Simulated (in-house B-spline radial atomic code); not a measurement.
# Sb⁸⁺: excited configurations

How much energy does it take to promote electrons of Sb⁸⁺ to other shells? Each configuration is solved by itself and compared with the reference.

The numbers are computed with in-house B-spline radial atomic code version 1 (Dirac-Hartree-Fock, average of configuration, Fermi nucleus, basis-set limit), except any that are marked as measured or tabulated.

### 1 The system

```
element       : antimony (Z = 51)
charge        : +8
electrons     : 43
configuration : [Kr] 4d7
Hamiltonian   : Dirac-Coulomb
nucleus       : Fermi, rms radius 4.680 fm
```

The outer shells:

[Kr] 4d7
```
[Kr] core
4d [↑↓][↑↓][↑ ][↑ ][↑ ]
```

The boxes draw the filling by Hund's rule, which heavy ions in jj coupling don't follow; these runs average over all states of the configuration.

Settings of the run:

```ini
Z = 51
electrons = 43.0
configuration = [Kr] 4d7
hamiltonian = dirac
method = hf
spin_polarised = False
nucleus = fermi
rms_radius = 4.6802
mass_number = 121
atomic_mass = 120.903811353
speed_of_light = 137.035999084
```

From the earlier run of the reference: total energy -6462.097909 hartree. Levels, eight at most:

| orbital | occupation | energy (eV) | <r> (bohr) |
| --- | --- | --- | --- |
| 3p3/2 | 4 | -926.54 | 0.3302 |
| 3d3/2 | 4 | -696.33 | 0.3021 |
| 3d5/2 | 6 | -686.48 | 0.3056 |
| 4s1/2 | 2 | -300.27 | 0.7768 |
| 4p1/2 | 2 | -251.86 | 0.8097 |
| 4p3/2 | 4 | -242.32 | 0.8328 |
| 4d3/2 | 2.8 | -166.24 | 0.9238 |
| 4d5/2 | 4.2 | -164.70 | 0.9324 |

### 2 Configuration [Ar] 3d9 4s2 4p6 4d6 4f1 6s1

Settings: those of step 1 with these lines changed.

```diff
@@ -2,3 +2,3 @@
 electrons = 43.0
-configuration = [Kr] 4d7
+configuration = [Ar] 3d9 4s2 4p6 4d6 4f1 6s1
 hamiltonian = dirac
```

From the run's result record (rounded, not every field):

```text
status: converged
scf [iteration, energy, orbital gradient]:
  - [1, -6411.57566703, 1.21]
  - [2, -6432.78209524, 0.464]
  - [3, -6436.19933035, 0.149]
  - [4, -6436.56010977, 0.0455]
  - [5, -6436.59512855, 0.0183]
  - [6, -6436.60100973, 0.00205]
  - [7, -6436.60105286, 0.000127]
  - [8, -6436.60105305, 1.07e-05]
  - [9, -6436.60105305, 4.91e-07]
energy [hartree]: {"total": -6436.60105305, "kinetic": 6795.52162834, "nuclear": -15373.4864535, "coulomb": 2298.81467146, "exact_exchange": -157.450899364}
breit [hartree]: {"gaunt": 5.258709, "retardation": -0.5386146, "frequency_dependence": -0.04793329}
qed [hartree]: {"self_energy": 3.585111, "uehling": -0.4743734, "wichmann_kroll": 0.01015137}
recoil [hartree]: 0.01993567
total_with_corrections [hartree]: -6428.78806734
orbitals [hartree, bohr; first row names the columns]:
  - ["name", "occ", "eps", "<r>"]
  - ["1s1/2", 2.0, -1134.2943, 0.028416]
  - ["2s1/2", 2.0, -182.21506, 0.12195]
  - ["2p1/2", 2.0, -170.46335, 0.10328]
  - ["2p3/2", 4.0, -161.16426, 0.10869]
  - ["3s1/2", 2.0, -42.323898, 0.32599]
  - ["3p1/2", 2.0, -37.478163, 0.3167]
  - ["3p3/2", 4.0, -35.678562, 0.32736]
  - ["3d3/2", 3.6, -27.416027, 0.29754]
  - ["3d5/2", 5.4, -27.04524, 0.30091]
  - ["4s1/2", 2.0, -11.872944, 0.75888]
  - ["4p1/2", 2.0, -10.048567, 0.78733]
  - ["4p3/2", 4.0, -9.6739008, 0.80923]
  - ["4d3/2", 2.4, -6.8519701, 0.88194]
  - ["4d5/2", 3.6, -6.7893845, 0.88982]
  - ["4f5/2", 0.42857, -3.7674172, 1.1068]
  - ["4f7/2", 0.57143, -3.7636763, 1.1098]
  - ["6s1/2", 1.0, -2.3840482, 2.8776]
sum_r [bohr^k]: {"-1": 301.4443, "1": 21.86847, "2": 23.7665}
energy_minus_base [hartree]: 25.4968561
energy_minus_base_with_corrections [hartree]: 25.4857161
```

Wall time 1.5 s (1 thread, shared host).

energy_minus_base is the energy less that of the reference run.

### 3 Configuration [Ar] 3d9 4s2 4p6 4d6 5g1 6s1

Settings: those of step 2 with these lines changed.

```diff
@@ -2,3 +2,3 @@
 electrons = 43.0
-configuration = [Ar] 3d9 4s2 4p6 4d6 4f1 6s1
+configuration = [Ar] 3d9 4s2 4p6 4d6 5g1 6s1
 hamiltonian = dirac
```

Main fields:

```text
status: converged
scf [iteration, energy, orbital gradient]:
  - [1, -6409.87432935, 1.22]
  - [2, -6431.77724862, 0.406]
  - [3, -6434.25840177, 0.145]
  - [4, -6434.53586689, 0.0528]
  - [5, -6434.56890181, 0.0155]
  - [6, -6434.57259025, 0.00125]
  - [7, -6434.5726051, 3.39e-05]
  - [8, -6434.57260512, 2e-06]
  - [9, -6434.57260512, 1.64e-07]
energy [hartree]: {"total": -6434.57260512, "kinetic": 6793.59058928, "nuclear": -15350.1378226, "coulomb": 2279.12922649, "exact_exchange": -157.154598242}
breit [hartree]: {"gaunt": 5.260609, "retardation": -0.5388621, "frequency_dependence": -0.04795445}
qed [hartree]: {"self_energy": 3.585402, "uehling": -0.4744016, "wichmann_kroll": 0.01015198}
recoil [hartree]: 0.01994101
total_with_corrections [hartree]: -6426.75771844
orbitals [hartree, bohr; first row names the columns]:
  - ["name", "occ", "eps", "<r>"]
  - ["1s1/2", 2.0, -1134.7574, 0.028416]
  - ["2s1/2", 2.0, -182.69835, 0.12196]
  - ["2p1/2", 2.0, -170.94269, 0.10328]
  - ["2p3/2", 4.0, -161.64489, 0.1087]
  - ["3s1/2", 2.0, -42.835521, 0.32598]
  - ["3p1/2", 2.0, -37.987823, 0.31668]
  - ["3p3/2", 4.0, -36.188471, 0.32733]
  - ["3d3/2", 3.6, -27.921196, 0.29749]
  - ["3d5/2", 5.4, -27.550661, 0.30085]
  - ["4s1/2", 2.0, -12.324079, 0.75479]
  - ["4p1/2", 2.0, -10.487871, 0.78174]
  - ["4p3/2", 4.0, -10.107146, 0.80303]
  - ["4d3/2", 2.4, -7.256832, 0.86954]
  - ["4d5/2", 3.6, -7.1923271, 0.87706]
  - ["5g7/2", 0.44444, -1.7043349, 2.807]
  - ["5g9/2", 0.55556, -1.7043929, 2.8068]
  - ["6s1/2", 1.0, -2.4654571, 2.7992]
sum_r [bohr^k]: {"-1": 300.9865, "1": 23.36794, "2": 30.24026}
energy_minus_base [hartree]: 27.5253041
energy_minus_base_with_corrections [hartree]: 27.516065
```

Run time: 1.5 s. Hardware: 1 thread, shared host.

### 4 [Ar] 3d9 4s2 4p6 4d6 5f1 5g1

Settings: those of step 3 with these lines changed.

```diff
@@ -2,3 +2,3 @@
 electrons = 43.0
-configuration = [Ar] 3d9 4s2 4p6 4d6 5g1 6s1
+configuration = [Ar] 3d9 4s2 4p6 4d6 5f1 5g1
 hamiltonian = dirac
```

Main fields:

```text
status: converged
scf [iteration, energy, orbital gradient]:
  - [1, -6409.25548727, 1.22]
  - [2, -6431.30737808, 0.384]
  - [3, -6433.91696862, 0.134]
  - [4, -6434.19592758, 0.0494]
  - [5, -6434.22920709, 0.0156]
  - [6, -6434.23271257, 0.00114]
  - [7, -6434.23272826, 4.54e-05]
  - [8, -6434.23272829, 2.71e-06]
  - [9, -6434.23272829, 1.91e-07]
energy [hartree]: {"total": -6434.23272829, "kinetic": 6793.11851341, "nuclear": -15351.5162013, "coulomb": 2281.32608897, "exact_exchange": -157.161129333}
breit [hartree]: {"gaunt": 5.259368, "retardation": -0.5387331, "frequency_dependence": -0.04796012}
qed [hartree]: {"self_energy": 3.584548, "uehling": -0.4742985, "wichmann_kroll": 0.0101498}
recoil [hartree]: 0.01993794
total_with_corrections [hartree]: -6426.41971678
orbitals [hartree, bohr; first row names the columns]:
  - ["name", "occ", "eps", "<r>"]
  - ["1s1/2", 2.0, -1134.7193, 0.028416]
  - ["2s1/2", 2.0, -182.64755, 0.12196]
  - ["2p1/2", 2.0, -170.89524, 0.10328]
  - ["2p3/2", 4.0, -161.59686, 0.1087]
  - ["3s1/2", 2.0, -42.771804, 0.326]
  - ["3p1/2", 2.0, -37.926948, 0.31668]
  - ["3p3/2", 4.0, -36.127434, 0.32732]
  - ["3d3/2", 3.6, -27.862512, 0.29749]
  - ["3d5/2", 5.4, -27.491876, 0.30085]
  - ["4s1/2", 2.0, -12.267556, 0.75561]
  - ["4p1/2", 2.0, -10.436587, 0.78236]
  - ["4p3/2", 4.0, -10.056683, 0.80367]
  - ["4d3/2", 2.4, -7.2103211, 0.87056]
  - ["4d5/2", 3.6, -7.1460137, 0.8781]
  - ["5f5/2", 0.42857, -2.1291635, 2.5214]
  - ["5f7/2", 0.57143, -2.1271068, 2.5245]
  - ["5g7/2", 0.44444, -1.6942922, 2.8327]
  - ["5g9/2", 0.55556, -1.6943388, 2.8325]
sum_r [bohr^k]: {"-1": 301.0135, "1": 23.12922, "2": 29.01012}
energy_minus_base [hartree]: 27.8651809
energy_minus_base_with_corrections [hartree]: 27.8540666
```

It took 1.7 s on 1 thread, shared host.

### 5 Configuration [Ar] 3d9 4s2 4p6 4d6 5p1 6s1

Settings: those of step 4 with these lines changed.

```diff
@@ -2,3 +2,3 @@
 electrons = 43.0
-configuration = [Ar] 3d9 4s2 4p6 4d6 5f1 5g1
+configuration = [Ar] 3d9 4s2 4p6 4d6 5p1 6s1
 hamiltonian = dirac
```

Main fields:

```text
status: converged
scf [iteration, energy, orbital gradient]:
  - [1, -6412.49836859, 1.21]
  - [2, -6433.47184635, 0.454]
  - [3, -6436.41701444, 0.15]
  - [4, -6436.73358054, 0.0501]
  - [5, -6436.7666914, 0.0158]
  - [6, -6436.77137598, 0.00144]
  - [7, -6436.77139868, 2.44e-05]
  - [8, -6436.77139868, 1.55e-06]
  - [9, -6436.77139868, 8.79e-08]
energy [hartree]: {"total": -6436.77139868, "kinetic": 6795.86880279, "nuclear": -15364.2248791, "coulomb": 2288.8580099, "exact_exchange": -157.273332252}
breit [hartree]: {"gaunt": 5.2631, "retardation": -0.5392894, "frequency_dependence": -0.04799823}
qed [hartree]: {"self_energy": 3.585372, "uehling": -0.4743874, "wichmann_kroll": 0.01015169}
recoil [hartree]: 0.01994105
total_with_corrections [hartree]: -6428.95450878
orbitals [hartree, bohr; first row names the columns]:
  - ["name", "occ", "eps", "<r>"]
  - ["1s1/2", 2.0, -1134.4843, 0.028416]
  - ["2s1/2", 2.0, -182.44126, 0.12196]
  - ["2p1/2", 2.0, -170.68396, 0.10329]
  - ["2p3/2", 4.0, -161.38681, 0.1087]
  - ["3s1/2", 2.0, -42.594941, 0.32603]
  - ["3p1/2", 2.0, -37.747821, 0.31673]
  - ["3p3/2", 4.0, -35.949103, 0.32738]
  - ["3d3/2", 3.6, -27.677835, 0.29758]
  - ["3d5/2", 5.4, -27.307497, 0.30095]
  - ["4s1/2", 2.0, -12.116209, 0.75569]
  - ["4p1/2", 2.0, -10.283415, 0.78301]
  - ["4p3/2", 4.0, -9.9041334, 0.80453]
  - ["4d3/2", 2.4, -7.0548075, 0.87358]
  - ["4d5/2", 3.6, -6.9907626, 0.88118]
  - ["5p1/2", 0.33333, -3.9658741, 1.7134]
  - ["5p3/2", 0.66667, -3.8811742, 1.7516]
  - ["6s1/2", 1.0, -2.4143512, 2.8451]
sum_r [bohr^k]: {"-1": 301.2627, "1": 22.38189, "2": 25.29466}
energy_minus_base [hartree]: 25.3265105
energy_minus_base_with_corrections [hartree]: 25.3192746
```

It took 1.2 s on 1 thread, shared host.

Radial density 4πr²n(r) and radial functions P(r) = rR(r):

| r (bohr) | 4πr²n | 4d5/2 | 5p3/2 | 6s1/2 |
| --- | --- | --- | --- | --- |
| 0.00273 | 9.196 | 0.0000 | 0.0026 | 0.0418 |
| 0.00421 | 17.67 | 0.0001 | 0.0058 | 0.0575 |
| 0.00648 | 31.24 | 0.0005 | 0.0127 | 0.0751 |
| 0.00998 | 48.89 | 0.0016 | 0.0272 | 0.0901 |
| 0.0154 | 63.88 | 0.0053 | 0.0554 | 0.0923 |
| 0.0237 | 65.73 | 0.0167 | 0.1038 | 0.0650 |
| 0.0364 | 58.27 | 0.0489 | 0.1711 | -0.0060 |
| 0.0561 | 67.32 | 0.1302 | 0.2266 | -0.1063 |
| 0.0864 | 84.53 | 0.2962 | 0.1857 | -0.1510 |
| 0.133 | 65.12 | 0.5319 | -0.0354 | -0.0249 |
| 0.205 | 61.64 | 0.6450 | -0.3101 | 0.1965 |
| 0.315 | 59.00 | 0.2786 | -0.2071 | 0.1302 |
| 0.485 | 22.82 | -0.5954 | 0.3470 | -0.2631 |
| 0.747 | 23.47 | -1.1867 | 0.4193 | -0.1733 |
| 1.15 | 8.703 | -0.8515 | -0.4492 | 0.4372 |
| 1.77 | 1.289 | -0.2398 | -0.9124 | 0.0907 |
| 2.73 | 0.6837 | -0.0185 | -0.3701 | -0.7420 |
| 4.20 | 0.1230 | -0.0002 | -0.0307 | -0.3494 |
| 6.47 | 0.0003871 | 0.0000 | -0.0003 | -0.0197 |
| 9.96 | 4.389e-09 | 0.0000 | 0.0000 | -0.0001 |

On the record's full grid the radial density has clear maxima near r = 0.019, 0.086, 0.25, 0.75 bohr.

(Part 1 of 2 ends here.)
